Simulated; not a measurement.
# YbRu: a trial structure relaxed, part 2 of 2

The task: take a trial cell of YbRu to zero force and stress.

DFT PBE, scalar-relativistic, plane waves, PAW. The steps go on from the part before.

### 4 Final relaxation

The end of the coarse run is made exact in the group found at a tolerance of 0.06 Å and reduced to its primitive cell.

The input, input.yaml:

```yaml
crystal:
  lattice:
    - [0.0, 2.7722777611, 2.7722777611]
    - [2.7722777611, 0.0, 2.7722777611]
    - [2.7722777611, 2.7722777611, 0.0]
  atoms:
    - { symbol: Yb, position: [0.5, 0.5, 0.5] }
    - { symbol: Ru, position: [0.0, 0.0, 0.0] }
basis:
  ecutwfc: 420
kpoints:
  mp_grid: { grid: [18, 18, 18] }
hamiltonian:
  xc: pbe
scf:
  occupations: { method: gaussian, width: 0.1 }
output:
  forces: true
  stress: true
  eigenvalues: true
  write_density: true
  write_potential: true
  elf: true
  volumetric_format: npy
relax:
  adjacent_minimum: "off"
  f_tol: 0.01
  max_steps: 80
  cell: { stress_tol: 0.05 }
```

Command:

```sh
$ dft run input.yaml --threads 1 --pin off --max-ram 2048MiB --backend cpu --events-out ev --progress --plain --runs-dir out
```

Output:

```text
Warning: RAYON_NUM_THREADS=1 ignored (pool sized by the plan → 1); use --threads N
Engine: dft, aarch64-unknown-linux-gnu
Pseudopotentials: kind: paw
Pseudopotential: Yb, paw, valence charge 24, recommended cutoff 420 eV (normal), Yb.paw
Pseudopotential: Ru, paw, valence charge 16, recommended cutoff 420 eV (normal), Ru.paw
Functional definition: PBE
  parameter kappa = 0.804
  parameter beta = 0.06672455060314922
  exchange = pbe_x(kappa = kappa, mu = beta*pi^2/3)
  correlation = pbe_c(beta = beta)
Crystal: 2 atoms, lattice volume = 42.613 Å³
Basis set: ecut = 420 eV, 869 PW (Γ), exchange–correlation on 54×54×54 points (8 copies of the dense FFT grid, shifted against one another)
Bands: 24, of which v1, the nominal top of the filled ones, is band 20 counted from 1 (19 counted from 0)
Symmetry: 48 space group operations
Space group: Fm-3m (ITA 225), of the structure as read, at distance tolerance 3.5e-5 Å
k-points: 195 of 5832
Non-local potential: Yb, projectors of the file, l = 0: 3, l = 1: 2, l = 2: 2, l = 3: 3
Non-local potential: Ru, projectors of the file, l = 0: 3, l = 1: 2, l = 2: 2, l = 3: 1
PAW form: soft (Blöchl's): semilocal exchange-correlation on the pseudo side does not see the compensation charge
PAW one-centre angular grid: Yb, 590 points (default); XC on 64 Gauss nodes
PAW one-centre angular grid: Ru, 590 points (default); XC on 64 Gauss nodes
Initial density: superposition of atomic densities (neutral atoms: chi_scale 0, normalization atom), corrected by the library's trained network
Initial wavefunctions: pseudopotential atomic-orbital guess
Functional: x = pbe(κ = 0.804, μ = 0.2195149727645171), c = pbe(β = 0.06672455060314922)
SCF iter   1: F=—  HF=-19672.342157 eV  |F-HF|=—  |Δ(HF+E_count)|=         —  Δρ=3.88e-2  dr2=6.90e-1  ethr=1.77e-3  ⟨swp⟩=5.5  Hψ=22971  notcnv=0
preconditioner: auto → Kerker (q_TF=auto, 2.700 Å⁻¹)  [metal: Δε(μ)=0.002 eV  Ē_g=8.191 eV  σ=0.100 eV  W_gap=0.01  n_scr=14 (ndim 8)  ℏωp=31.2 eV  f_vac=0.000  D(μ)=7.11/eV (n_scr^D=112)]
SCF iter   2: F=—  HF=-19672.309900 eV  |F-HF|=—  |Δ(HF+E_count)|=   3.23e-2  Δρ=1.24e-2  dr2=7.78e-2  ethr=1.72e-3  ⟨swp⟩=1.4  Hψ=6378  notcnv=0
SCF iter   3: F=—  HF=-19672.304496 eV  |F-HF|=—  |Δ(HF+E_count)|=   5.40e-3  Δρ=3.62e-3  dr2=7.41e-3  ethr=1.95e-4  ⟨swp⟩=1.6  Hψ=5848  notcnv=0
SCF iter   4: F=—  HF=-19672.303550 eV  |F-HF|=—  |Δ(HF+E_count)|=   9.46e-4  Δρ=9.34e-4  dr2=1.63e-4  ethr=1.85e-5  ⟨swp⟩=1.8  Hψ=6558  notcnv=0
SCF iter   5: F=—  HF=-19672.303695 eV  |F-HF|=—  |Δ(HF+E_count)|=   1.46e-4  Δρ=6.11e-4  dr2=1.95e-4  ethr=4.09e-7  ⟨swp⟩=2.3  Hψ=8822  notcnv=0
SCF iter   6: F=—  HF=-19672.303669 eV  |F-HF|=—  |Δ(HF+E_count)|=   2.65e-5  Δρ=3.97e-4  dr2=7.07e-5  ethr=4.09e-7  ⟨swp⟩=2.0  Hψ=5615  notcnv=0
SCF iter   7: F=—  HF=-19672.303663 eV  |F-HF|=—  |Δ(HF+E_count)|=   5.52e-6  Δρ=1.61e-4  dr2=1.21e-5  ethr=1.77e-7  ⟨swp⟩=1.0  Hψ=4718  notcnv=0
SCF iter   8: F=—  HF=-19672.303663 eV  |F-HF|=—  |Δ(HF+E_count)|=   3.36e-7  Δρ=5.09e-5  dr2=1.38e-6  ethr=3.04e-8  ⟨swp⟩=1.3  Hψ=4749  notcnv=0
SCF iter   9: F=-19672.303663 eV  HF=-19672.303663 eV  |F-HF|=4.68e-8  |Δ(HF+E_count)|=   3.36e-8  Δρ=6.43e-6  dr2=2.68e-8  ethr=2.50e-10  ⟨swp⟩=9.0  Hψ=39555  notcnv=0
SCF 1 converged in 9 iterations: F = -19672.303663 eV  dr2 = 2.68e-8
relax step   1: F+E_penalty+E_count = -19672.30366295 eV  Δ(F+E_penalty+E_count) = +0.000e0 eV  max|allowed force component| = 5.147e-29 eV/Å  Δτ_max = 0.0000 Å  P = +0.182 GPa  Ω = 42.613 Å³  (9 SCF iters, dr2 threshold 1.00e-7 eV, accepted)
Crystal: 2 atoms, lattice volume = 42.790 Å³
Initial density: handed on by an earlier stage of this run
Initial wavefunctions: those handed on with the density
iter 1 solved again at ethr=7.33e-6 eV; its pass at ethr=3.10e-3 eV (dr2=2.93e-3 eV) is discarded
SCF iter   1: F=—  HF=-19672.303811 eV  |F-HF|=—  |Δ(HF+E_count)|=         —  Δρ=2.68e-3  dr2=2.89e-3  ethr=7.33e-6  ⟨swp⟩=2.0  Hψ=22722  notcnv=0
preconditioner: auto → Kerker (q_TF=auto, 2.698 Å⁻¹)  [metal: Δε(μ)=0.001 eV  Ē_g=8.107 eV  σ=0.100 eV  W_gap=0.00  n_scr=14 (ndim 8)  ℏωp=31.1 eV  f_vac=0.000  D(μ)=7.95/eV (n_scr^D=136)]
SCF iter   2: F=—  HF=-19672.303688 eV  |F-HF|=—  |Δ(HF+E_count)|=   1.23e-4  Δρ=1.20e-3  dr2=5.91e-4  ethr=7.22e-6  ⟨swp⟩=1.0  Hψ=4681  notcnv=0
SCF iter   3: F=—  HF=-19672.303657 eV  |F-HF|=—  |Δ(HF+E_count)|=   3.13e-5  Δρ=1.35e-4  dr2=9.23e-6  ethr=1.48e-6  ⟨swp⟩=1.4  Hψ=5185  notcnv=0
SCF iter   4: F=—  HF=-19672.303656 eV  |F-HF|=—  |Δ(HF+E_count)|=   8.27e-7  Δρ=3.67e-5  dr2=3.24e-7  ethr=2.31e-8  ⟨swp⟩=2.0  Hψ=8425  notcnv=0
iter 5 did not close the SCF: its close was put off for the readings that it lacked (scf_convergence_deferred on its scf_iter line)
SCF iter   5: F=-19672.303656 eV  HF=-19672.303656 eV  |F-HF|=1.66e-8  |Δ(HF+E_count)|=   1.31e-7  Δρ=1.05e-5  dr2=2.61e-8  ethr=8.11e-10  ⟨swp⟩=2.0  Hψ=8419  notcnv=0
SCF iter   6: F=-19672.303656 eV  HF=-19672.303656 eV  |F-HF|=6.29e-9  |Δ(HF+E_count)|=  2.76e-10  Δρ=3.92e-6  dr2=8.25e-9  ethr=6.53e-11  ⟨swp⟩=8.3  Hψ=38233  notcnv=0
SCF 2 converged in 6 iterations: F = -19672.303656 eV  dr2 = 8.25e-9
relax step   2: F+E_penalty+E_count = -19672.30365630 eV  Δ(F+E_penalty+E_count) = +6.651e-6 eV  max|allowed force component| = 1.946e-29 eV/Å  Δτ_max = 0.0000 Å  P = -0.128 GPa  Ω = 42.790 Å³  energy of the carried Pulay correction = -3.584e-5 eV  (6 SCF iters, dr2 threshold 8.27e-8 eV, accepted)
Crystal: 2 atoms, lattice volume = 42.717 Å³
iter 1 solved again at ethr=1.26e-6 eV; its pass at ethr=3.10e-3 eV (dr2=5.03e-4 eV) is discarded
SCF iter   1: F=—  HF=-19672.303728 eV  |F-HF|=—  |Δ(HF+E_count)|=         —  Δρ=1.12e-3  dr2=5.04e-4  ethr=1.26e-6  ⟨swp⟩=2.0  Hψ=22595  notcnv=0
preconditioner: auto → Kerker (q_TF=auto, 2.699 Å⁻¹)  [metal: Δε(μ)=0.002 eV  Ē_g=8.105 eV  σ=0.100 eV  W_gap=0.01  n_scr=14 (ndim 8)  ℏωp=31.1 eV  f_vac=0.000  D(μ)=8.00/eV (n_scr^D=136)]
SCF iter   2: F=—  HF=-19672.303708 eV  |F-HF|=—  |Δ(HF+E_count)|=   2.02e-5  Δρ=5.05e-4  dr2=1.05e-4  ethr=1.26e-6  ⟨swp⟩=1.0  Hψ=4681  notcnv=0
SCF iter   3: F=—  HF=-19672.303703 eV  |F-HF|=—  |Δ(HF+E_count)|=   5.66e-6  Δρ=6.13e-5  dr2=1.90e-6  ethr=2.62e-7  ⟨swp⟩=1.4  Hψ=5140  notcnv=0
SCF iter   4: F=—  HF=-19672.303701 eV  |F-HF|=—  |Δ(HF+E_count)|=   2.02e-6  Δρ=1.60e-5  dr2=6.42e-8  ethr=4.74e-9  ⟨swp⟩=2.0  Hψ=8298  notcnv=0
iter 5 did not close the SCF: its close was put off for the readings that it lacked (scf_convergence_deferred on its scf_iter line)
SCF iter   5: F=-19672.303701 eV  HF=-19672.303701 eV  |F-HF|=3.79e-9  |Δ(HF+E_count)|=   2.29e-8  Δρ=4.65e-6  dr2=6.44e-9  ethr=1.61e-10  ⟨swp⟩=2.0  Hψ=7917  notcnv=0
SCF iter   6: F=-19672.303701 eV  HF=-19672.303701 eV  |F-HF|=6.08e-10  |Δ(HF+E_count)|=  3.75e-10  Δρ=1.47e-6  dr2=1.02e-9  ethr=1.61e-11  ⟨swp⟩=7.6  Hψ=36186  notcnv=0
SCF 3 converged in 6 iterations: F = -19672.303701 eV  dr2 = 1.02e-9
relax step   3: F+E_penalty+E_count = -19672.30370066 eV  Δ(F+E_penalty+E_count) = -4.436e-5 eV  max|allowed force component| = 8.677e-30 eV/Å  Δτ_max = 0.0000 Å  P = -0.000 GPa  Ω = 42.717 Å³  energy of the carried Pulay correction = -2.100e-5 eV  (6 SCF iters, dr2 threshold 4.11e-8 eV, accepted)
Initial wavefunctions: pseudopotential atomic-orbital guess (no wavefunctions were taken with the density)
iter 1 solved again at ethr=6.69e-10 eV; its pass at ethr=3.10e-3 eV (dr2=2.68e-7 eV) is discarded
SCF iter   1: F=—  HF=-19672.303719 eV  |F-HF|=—  |Δ(HF+E_count)|=         —  Δρ=4.31e-6  dr2=2.39e-9  ethr=6.69e-10  ⟨swp⟩=6.1  Hψ=45668  notcnv=0
preconditioner: auto → Kerker (q_TF=auto, 2.699 Å⁻¹)  [metal: Δε(μ)=0.001 eV  Ē_g=8.103 eV  σ=0.100 eV  W_gap=0.01  n_scr=14 (ndim 8)  ℏωp=31.1 eV  f_vac=0.000  D(μ)=7.98/eV (n_scr^D=136)]
SCF iter   2: F=—  HF=-19672.303719 eV  |F-HF|=—  |Δ(HF+E_count)|=   6.28e-8  Δρ=2.31e-6  dr2=7.58e-10  ethr=5.97e-12  ⟨swp⟩=2.4  Hψ=8786  notcnv=0
SCF iter   3: F=—  HF=-19672.303719 eV  |F-HF|=—  |Δ(HF+E_count)|=  4.37e-11  Δρ=3.34e-7  dr2=6.72e-11  ethr=1.89e-12  ⟨swp⟩=2.5  Hψ=8335  notcnv=0
iter 4 did not close the SCF: its close was put off for the readings that it lacked (scf_convergence_deferred on its scf_iter line)
SCF iter   4: F=-19672.303719 eV  HF=-19672.303719 eV  |F-HF|=7.28e-12  |Δ(HF+E_count)|=  3.64e-12  Δρ=1.38e-7  dr2=1.18e-11  ethr=1.00e-12  ⟨swp⟩=1.0  Hψ=4680  notcnv=0
iter 5 did not close the SCF: its close was put off for the readings that it lacked (scf_convergence_deferred on its scf_iter line)
SCF iter   5: F=-19672.303719 eV  HF=-19672.303719 eV  |F-HF|=7.28e-12  |Δ(HF+E_count)|=  7.28e-12  Δρ=4.52e-8  dr2=7.23e-13  ethr=1.00e-12  ⟨swp⟩=1.0  Hψ=4687  notcnv=0
iter 6 did not close the SCF: its close was put off for the readings that it lacked (scf_convergence_deferred on its scf_iter line)
SCF iter   6: F=-19672.303719 eV  HF=-19672.303719 eV  |F-HF|=0.00e0  |Δ(HF+E_count)|=  7.28e-12  Δρ=1.30e-8  dr2=6.51e-14  ethr=1.00e-12  ⟨swp⟩=1.2  Hψ=4714  notcnv=0
iter 7 did not close the SCF: its close was put off for the readings that it lacked (scf_convergence_deferred on its scf_iter line)
SCF iter   7: F=-19672.303719 eV  HF=-19672.303719 eV  |F-HF|=0.00e0  |Δ(HF+E_count)|=    0.00e0  Δρ=7.09e-9  dr2=1.78e-14  ethr=1.00e-12  ⟨swp⟩=1.2  Hψ=4717  notcnv=0
SCF iter   8: F=-19672.303719 eV  HF=-19672.303719 eV  |F-HF|=7.28e-12  |Δ(HF+E_count)|=    0.00e0  Δρ=2.31e-9  dr2=1.82e-15  ethr=1.00e-12  ⟨swp⟩=4.6  Hψ=21601  notcnv=0
SCF 4 converged in 8 iterations: F = -19672.303719 eV  dr2 = 1.82e-15
relax step   4: F+E_penalty+E_count = -19672.30371942 eV  Δ(F+E_penalty+E_count) = -1.876e-5 eV  max|allowed force component| = 2.629e-29 eV/Å  Δτ_max = 0.0000 Å  P = -0.001 GPa  Ω = 42.717 Å³  stress off target by 8.12e-4 GPa  SCF on the basis re-selected at this cell (its energy is not comparable with the rows above)  (8 SCF iters)
basis re-selected at this cell: Δ(F+E_penalty+E_count) = -1.876e-5 eV, ΔP = -0.000 GPa vs the last step (what re-selecting the basis moved, of the pressure what is left beyond the Pulay correction that the steps carried, after the strain that the cell walked since its last selection, with what the two solves' SCF thresholds leave and, on support functions, any second-order correction that the steps lacked; it is no measure of the basis error at this ecutwfc). This SCF's stress stands 8.12e-4 GPa from its target on what of the cell is left free (relax.cell.stress_tol is 5.00e-2 GPa) and its largest allowed force component is 2.63e-29 eV/Å (relax.f_tol is 1.00e-2 eV/Å): within both
SCF converged after 8 iterations
Free energy (F): -19672.303719 eV
Harris-Foulkes:  -19672.303719 eV  (|F-HF|=7.28e-12)
Internal energy: -19672.263807 eV  (E = F + TS)
E sigma→0 (E₀):  -19672.283763 eV
Entropy (-TS):   -0.039913 eV (-19.956 meV/atom)
Fermi energy:    15.539444 eV
--- Per-component energies (eV) ---
  E_band       = -34.729075
  E_kinetic    = 886.604490
  E_local      = -7211.024639  (includes V_loc(G=0)·N_el)
  E_nonlocal   = 873.256564
  E_hartree    = 2975.886518
  E_xc         = -358.514521
  E_vxc        = -448.578118  (∫ρ·V_xc dr)
  E_paw        = -10803.182783  (= ΣΔE_a)
  E_vpaw       = -86.760232  (= ΣTr[D̂ρ^β])
  E_aug_tail   = -0.000176  (compensation charges beyond the density's cutoff)
  E_ewald      = -6035.289260
  E_smearing   = -0.039913  (= −TS)
  E_closure    = -0.000000  (closes the sum)
  Σ components = -19672.303719   (vs F -19672.303719, Δ=0.00e0)
--- Forces (eV/Å), atoms counted from 1 ---
  atom   1  Yb     0.00000000    -0.00000000     0.00000000
  atom   2  Ru    -0.00000000    -0.00000000     0.00000000
  max |Σ_I F_I| component: 5.26e-29 eV/Å
--- Stress (GPa, compression-positive) ---
       -0.000812      -0.000000      -0.000000
       -0.000000      -0.000812      -0.000000
       -0.000000      -0.000000      -0.000812
  P = ⅓ Tr σ = -0.0008 GPa (-0.008 kbar)
--- Band table (eV; the first three rows and the last of 195) ---
  k-point 0: bands = ["-55.7604", "-35.5112", "-25.8433", "-25.8433", "-25.8433", "-7.6522", "-7.6522", "-7.6522", "10.3379", "13.5083", "13.5083", "13.6569", "13.6569", "13.6569", "14.9215", "14.9215", "14.9215", "14.9865", "15.0364", "15.0364", "15.0364", "21.8561", "21.8561", "21.8561"]
  k-point 1: bands = ["-55.7603", "-35.5111", "-25.8434", "-25.8433", "-25.8433", "-7.6593", "-7.6543", "-7.6543", "10.4057", "13.5376", "13.5376", "13.6501", "13.6821", "13.6821", "14.9222", "14.9256", "14.9256", "14.9923", "15.0365", "15.0411", "15.0411", "21.6778", "21.8123", "21.8123"]
  k-point 2: bands = ["-55.7603", "-35.5109", "-25.8438", "-25.8434", "-25.8434", "-7.6795", "-7.6604", "-7.6604", "10.6065", "13.6224", "13.6224", "13.6339", "13.7560", "13.7560", "14.9237", "14.9389", "14.9389", "15.0083", "15.0368", "15.0560", "15.0560", "21.2313", "21.6599", "21.6599"]
  k-point 194: bands = ["-55.7591", "-35.5045", "-25.8577", "-25.8558", "-25.8453", "-7.7778", "-7.7610", "-7.7603", "13.4001", "13.7023", "13.8358", "14.4177", "14.9557", "14.9592", "14.9713", "14.9927", "15.0278", "15.0652", "15.0695", "15.5451", "15.8476", "18.2968", "18.4369", "18.8648"]
--- Relaxed structure (3 steps of the walk, 3 accepted, 1 SCFs on fresh bases) ---
  F+E_penalty+E_count = -19672.30371942 eV   max|allowed force component| = 2.629e-29 eV/Å   (the final SCF, on the basis selected at the relaxed cell)
  cell:  # Å, volume = 42.7165 Å³
    - [-3.439376122204523e-34, 2.7745248616714733, 2.7745248616714733]
    - [2.7745248616714733, 5.413832784951565e-34, 2.7745248616714733]
    - [2.7745248616714733, 2.7745248616714733, 1.4649194594574825e-34]
  atoms:
    - { symbol: Yb, position: [0.5, 0.5, 0.5] }
    - { symbol: Ru, position: [1.0854848603159718e-36, -1.266399003692369e-36, -1.2663990036930272e-36] }
```

It took 62 s on 1 thread of Arm Neoverse V1, shared host; peak memory 0.47 GiB.

Relaxation path:

| step | energy from step 1 (eV/cell) | largest force component (eV/Å) | pressure (GPa) | volume (Å³) |
| --- | --- | --- | --- | --- |
| 1 | 0.0000 | 0.0000 | 0.18 | 42.61 |
| 2 | 0.0000 | 0.0000 | -0.13 | 42.79 |
| 3 | 0.0000 | 0.0000 | 0.00 | 42.72 |
| 4 | -0.0001 | 0.0000 | 0.00 | 42.72 |

Step 1 is the start. Step 4 repeats the geometry before it on a plane-wave basis chosen anew for that cell, so its energy need not be comparable with the rows above.

Lengths and angles in the start's conventional setting:

|  | before | after | change |
| --- | --- | --- | --- |
| a (Å) | 5.545 | 5.549 | +0.1 % |
| b (Å) | 5.545 | 5.549 | +0.1 % |
| c (Å) | 5.545 | 5.549 | +0.1 % |
| volume (Å³/atom) | 21.31 | 21.36 | +0.2 % |
| shortest distance (Å) | 2.772 | 2.775 | +0.1 % |
| space group (0.01 Å) | Fm-3m | Fm-3m | same |

The run keeps the 48 symmetry operations of the start, so it could not have lowered the symmetry.

The maps below are laid out on this run's own conventional cell (a, b, c = 5.549, 5.549, 5.549 Å).

Density in a lattice plane of the grid's cell (edges 5.55 and 5.55 Å, at 0.000 of the third edge), which holds Yb and Ru.

Ten even steps from '0' (0.12 e/Å³) to '9' (40.69 e/Å³):
```
221000000024642000000012
110000000001210000000001
000000000000000000000000
000000000000000000000000
000000000000000000000000
000000000000000000000000
000000000000000000000000
210000000001110000000001
642000000012221000000024
973100000012221000000137
642000000012221000000024
210000000001110000000001
000000000000000000000000
000000000000000000000000
000000000000000000000000
000000000000000000000000
000000000000000000000000
110000000001210000000001
221000000024642000000012
221000000137973100000012
```
Columns run along the first of these edges and rows up along the second, over one cell in 24 and 20 even steps from the bottom left corner. Atoms in the plane (fractional): Yb at (0.00, 0.50), Yb at (0.50, 0.00), Ru at (0.00, 0.00), Ru at (0.50, 0.50).

ELF in the same plane.

Ten even steps from ' ' (0.11) to '@' (0.79):
```
++**##**==::..  --##@@@@@@@@@@##--  ..::==**##**
%%%%**==::::..  ..++%%@@@@@@%%++..  ..::::==**%%
**++--::::::..    ..==******==..    ..::::::--++
--::::::::::::..      ......      ..::::::::::::
..........::::::..................::::::........
....      ..::::::::::::--::::::::::::..      ..
****==..    ..::::::--++**++--::::::..    ..==**
@@@@%%++..  ..::::==**%%%%%%**==::::..  ..++%%@@
@@@@@@##--  ..::==**##**++**##**==::..  --##@@@@
##%%@@%%==....::==####==  ==####==::....==%%@@%%
@@@@@@##--  ..::==**##**++**##**==::..  --##@@@@
@@@@%%++..  ..::::==**%%%%%%**==::::..  ..++%%@@
****==..    ..::::::--++**++--::::::..    ..==**
....      ..::::::::::::--::::::::::::..      ..
..........::::::..................::::::........
--::::::::::::..      ......      ..::::::::::::
**++--::::::..    ..==******==..    ..::::::--++
%%%%**==::::..  ..++%%@@@@@@%%++..  ..::::==**%%
++**##**==::..  --##@@@@@@@@@@##--  ..::==**##**
  ==####==::....==%%@@%%##%%@@%%==....::==####==
```
Columns run along the first of these edges and rows up along the second, over one cell in 24 and 20 even steps from the bottom left corner. Atoms in the plane (fractional): Yb at (0.00, 0.50), Yb at (0.50, 0.00), Ru at (0.00, 0.00), Ru at (0.50, 0.50).

Both are smooth fields of the valence electrons: close to the nuclei they are not physical.

### 5 A further run, with the input changed

The input, input.yaml:

```yaml
crystal:
  lattice:
    - [0.0, 2.7745248617, 2.7745248617]
    - [2.7745248617, 0.0, 2.7745248617]
    - [2.7745248617, 2.7745248617, 0.0]
  atoms:
    - { symbol: Yb, position: [0.5, 0.5, 0.5], spin: 2.0 }
    - { symbol: Ru, position: [0.0, 0.0, 0.0] }
basis:
  ecutwfc: 420
kpoints:
  mp_grid: { grid: [18, 18, 18] }
hamiltonian:
  xc: pbe
scf:
  occupations: { method: gaussian, width: 0.1 }
  max_iter: 80
output:
  forces: true
  eigenvalues: true
  stress: true
```

Command:

```sh
$ dft run input.yaml --threads 1 --pin off --max-ram 2048MiB --backend cpu --events-out ev --progress --plain --runs-dir out
```

Output:

```text
Error: inconsistent input (magnetization.spin_polarized): false but per-atom `spin:`, `per_species`, `initial_magnetization`, `magnetic_field`, or `spin_locking` is set
```

Run time: 0.03 s. Hardware: 1 thread of Arm Neoverse V1, shared host; peak memory 0.031 GiB.

### 6 Diagnosis

Nothing was computed: the input was turned down at the start. The line that matters: «inconsistent input (magnetization.spin_polarized): false but per-atom `spin:`, `per_species`, `initial_magnetization`, `magnetic_field`, or `spin_locking` is set»

Moments need two spin channels, and the input asks for one.

The cure: make the spin settings agree.

### 7 What came out

This closing draws on all 2 parts. Changes of volume or cell count from the first structure of part 1.

| quantity | value |
| --- | --- |
| symmetry at the end (tolerance 0.05 Å) | space group Fm-3m (No. 225) |
| conventional cell | a = 5.549 Å, b = 5.549 Å, c = 5.549 Å, α = 90.00°, β = 90.00°, γ = 90.00° |
| volume | 21.36 Å³/atom |
| energy over the elements | +0.72 eV/atom |
| gap on the mesh | none (metal) |

What this shows: The space group Fm-3m (No. 225) is kept, and the volume per atom grows by 20.3 % from the first guess. The formation energy is positive, so the separate elements lie lower. No finished test with a distortion of lower symmetry is shown, so the end may be a saddle point. Spin-orbit coupling is left out for Yb. Where the f shell of Ce or Yb is open, it has no Hubbard U here, which places its levels poorly.
